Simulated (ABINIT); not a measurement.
Al2Cl:

```
Al Cl
1.0
     0.00000    3.15868    3.15868
     3.15868    0.00000    3.15868
     3.15868    3.15868    0.00000
Al Cl
2 1
Direct
  0.25000 0.25000 0.25000
  0.75000 0.75000 0.75000
  0.00000 0.00000 0.00000
```

The cell was built by a generator and needn't be a form met in nature.

- Program: ABINIT 10.8.3 (patched build)
- Task: relaxation of cell and atoms
- Functional: WC
- Potentials or basis: PseudoDojo NC SR PBEsol v0.4.1 standard
- Cutoff: 789 eV
- k mesh: 5 × 5 × 5
- Occupations: fermi-dirac, width 0.05 eV
- Spin: no spin polarisation

At the start: pressure 8.2 GPa; volume 21.01 Å³/atom.

Problem. How do energy, volume and symmetry change on relaxing?

Solution. Over 3 steps the energy falls by 113.6 meV/atom and the volume is 26.20 Å³/atom (+24.7 %); space group Fm-3m (No. 225, to 0.05 Å).

The path:
```
step  energy change (eV)  largest force (eV/Å)  pressure (GPa)  volume (Å³)
   1              0.0000                0.0000            8.19        63.03
   2             -0.0761                0.0000            7.11        64.62
   3             -0.3408                0.0000            0.00        78.61
```

Final structure:
```
Al Cl
1.0
     0.00000    3.40006    3.40006
     3.40006    0.00000    3.40006
     3.40006    3.40006    0.00000
Al Cl
2 1
Direct
  0.25000 0.25000 0.25000
  0.75000 0.75000 0.75000
  0.00000 0.00000 0.00000
```

Caveat: the volume moved by over 15 %; the potentials were made for another functional, which shifts forces and pressure; an odd number of electrons without spin polarisation forces a metal; a magnetic or distorted state may lie lower.

Run time: the WC cell relaxation behind this (3 atoms in its input) took 49 s on one thread of Arm Neoverse V1. The command was `abinit run.abi > log 2>&1`. The host was shared, so the time is rough.
